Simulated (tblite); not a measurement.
# GeSiH4F (SMILES F[SiH][GeH3]) at GFN2-xTB

What is the vertical doublet–quartet gap of GeSiH4F at GFN2-xTB? The job is set up through an ASE script.

The results are computed with tblite 0.8.0.

20 further runs of the same task are left out: 1 for a known fault of the program, 19 set aside as unsound or not needed.

**1. The system as given**

The species is GeSiH4F (7 atoms), meant as a doublet with charge 0. SMILES: `F[SiH][GeH3]`. Geometry: relaxed at PBE0-D4/def2-TZVP.

Bond lengths: F1–Si2 1.610 Å, Si2–Ge3 2.386 Å, Si2–H4 1.494 Å, Ge3–H5 1.538 Å, Ge3–H6 1.535 Å, Ge3–H7 1.540 Å. Angles: F1–Si2–Ge3 110.1°, F1–Si2–H4 106.6°, Ge3–Si2–H4 113.1°, Si2–Ge3–H5 107.6°, Si2–Ge3–H6 109.9°, Si2–Ge3–H7 112.2°, H5–Ge3–H6 109.0°, H5–Ge3–H7 109.1°, H6–Ge3–H7 109.0°.

**2. Energy and forces at GFN2-xTB**

Contents of xtb_job.py:

```python
import json
import numpy as np
from ase import Atoms
from ase.units import Bohr
from tblite.ase import TBLite
from ase.units import Hartree
from ase.units import Debye

atoms = Atoms(["F", "Si", "Ge", "H", "H", "H", "H"], positions=Bohr * np.array([
    [-1.565071, -3.396972, 2.663569],
    [-1.663715, -2.155233, -0.112250],
    [0.630791, 1.726076, -0.154202],
    [-0.614917, -4.079352, -1.892939],
    [0.547454, 2.768827, -2.864825],
    [-0.625499, 3.637156, 1.631023],
    [3.406609, 1.370996, 0.643263],
]))
start = atoms.get_positions()

atoms.calc = TBLite(
    method="GFN2-xTB",
    charge=0,
    multiplicity=2,
    accuracy=0.1,
    spin_polarization=1.0,
)
print(f"Energy: {atoms.get_potential_energy() / Hartree:.6f} Eh")
print(f"Dipole: {np.linalg.norm(atoms.get_dipole_moment()) / Debye:.4f} D")
print("Charges:", np.round(atoms.get_charges(), 4))
print("Forces (eV/angstrom):")
for a, F in zip(atoms, atoms.get_forces()):
    print(f"{a.symbol:<2} {F[0]:11.6f} {F[1]:11.6f} {F[2]:11.6f}")
json.dump(dict(energy=atoms.get_potential_energy(), forces=atoms.get_forces().tolist(), dipole=atoms.get_dipole_moment().tolist(), charges=atoms.get_charges().tolist(),
               symbols=atoms.get_chemical_symbols(), start=start.tolist(), final=atoms.positions.tolist()), open("results.json", "w"))
```

Command:

```
$ python xtb_job.py
```

Output:

```text
------------------------------------------------------------
  cycle        total energy    energy error   density error
------------------------------------------------------------
      1     -10.30654717978  -1.0342698E+01   3.0930350E-01
      2     -10.36845563419  -6.1908454E-02   1.8718810E-01
      3     -10.40852489371  -4.0069260E-02   1.2876197E-01
      4     -10.43086602779  -2.2341134E-02   4.3591195E-02
      5     -10.43338323314  -2.5172053E-03   2.2243687E-02
      6     -10.43409828770  -7.1505457E-04   5.5695945E-03
      7     -10.43410373891  -5.4512101E-06   2.2833623E-03
      8     -10.43410081144   2.9274695E-06   2.3859174E-03
      9     -10.43411123597  -1.0424528E-05   5.8943203E-04
     10     -10.43411183432  -5.9835083E-07   1.8926583E-04
     11     -10.43411191800  -8.3677186E-08   2.1633006E-05
     12     -10.43411191752   4.7343285E-10   1.5072909E-05
     13     -10.43411191814  -6.1748295E-10   3.5603530E-06
     14     -10.43411191816  -1.7363888E-11   7.5622054E-07
------------------------------------------------------------

 total:                                   0.009 sec
Energy: -10.434112 Eh
Dipole: 1.2850 D
Charges: [-0.2661  0.429   0.0512 -0.0761 -0.056  -0.0439 -0.038 ]
Forces (eV/angstrom):
F     0.152695   -0.245857    0.309810
Si    0.242494    0.527065   -0.897070
Ge   -0.342049   -0.652435    0.083605
H    -0.160765    0.192055    0.477572
H     0.127679   -0.018678    0.560613
H     0.373633   -0.137595   -0.365640
H    -0.393687    0.335446   -0.168891
```

Wall time 0.33 s (1 thread of Intel Xeon at 2.70GHz, shared host).

**3. The quartet, same level**

Contents of xtb_job.py:

```python
"""GFN2-xTB energy and gradient with ASE"""
import json
import numpy as np
from ase import Atom, Atoms
from tblite.ase import TBLite
from ase.units import Hartree
from ase.units import Debye

system = Atoms([
    Atom("F", (-0.828200, -1.797600, 1.409500)),
    Atom("Si", (-0.880400, -1.140500, -0.059400)),
    Atom("Ge", (0.333800, 0.913400, -0.081600)),
    Atom("H", (-0.325400, -2.158700, -1.001700)),
    Atom("H", (0.289700, 1.465200, -1.516000)),
    Atom("H", (-0.331000, 1.924700, 0.863100)),
    Atom("H", (1.802700, 0.725500, 0.340400)),
])
start = system.get_positions()

system.calc = TBLite(
    method="GFN2-xTB",
    multiplicity=4,
    accuracy=0.1,
    spin_polarization=1.0,
    verbosity=0,
)
print(f"E: {system.get_potential_energy() / Hartree:.6f} Eh")
print(f"Dipole: {np.linalg.norm(system.get_dipole_moment()) / Debye:.4f} D")
print("Charges:", np.round(system.get_charges(), 4))
print("Forces (eV/angstrom):")
for a, F in zip(system, system.get_forces()):
    print(f"{a.symbol:<2} {F[0]:11.6f} {F[1]:11.6f} {F[2]:11.6f}")
json.dump(dict(energy=system.get_potential_energy(), forces=system.get_forces().tolist(), dipole=system.get_dipole_moment().tolist(), charges=system.get_charges().tolist(),
               symbols=system.get_chemical_symbols(), start=start.tolist(), final=system.positions.tolist()), open("results.json", "w"))
```

Command:

```
$ python xtb_job.py
```

Output:

```text
E: -10.254587 Eh
Dipole: 1.7436 D
Charges: [-0.2725  0.2511  0.1024  0.0506 -0.0377 -0.039  -0.0549]
Forces (eV/angstrom):
F     0.687016   -1.171140    1.553742
Si   -1.018619    2.004072   -2.500554
Ge    0.296793   -1.034992    0.445418
H     0.307309   -0.464212    0.687716
H    -0.003615    0.206568    0.218942
H    -0.060757    0.299224   -0.190545
H    -0.208126    0.160482   -0.214719
```

It took 0.33 s on 1 thread of Intel Xeon at 2.70GHz, shared host.

**4. Summary of results**

At GFN2-xTB:

| quantity | value |
| --- | --- |
| doublet: total energy | -10.43411 Eh |
| doublet: dipole moment | 1.29 D |
| doublet: largest force on an atom | 1.068 eV/Å |
| quartet: total energy | -10.25459 Eh |
| quartet: dipole moment | 1.74 D |
| quartet: largest force on an atom | 3.363 eV/Å |
| vertical energy of the quartet above the doublet | 4.885 eV |

What this shows: At this shape the quartet lies 4.89 eV (471 kJ/mol) above the doublet. The largest force (doublet) is 1.07 eV/Å: the shape isn't a stationary point for this species at this level.
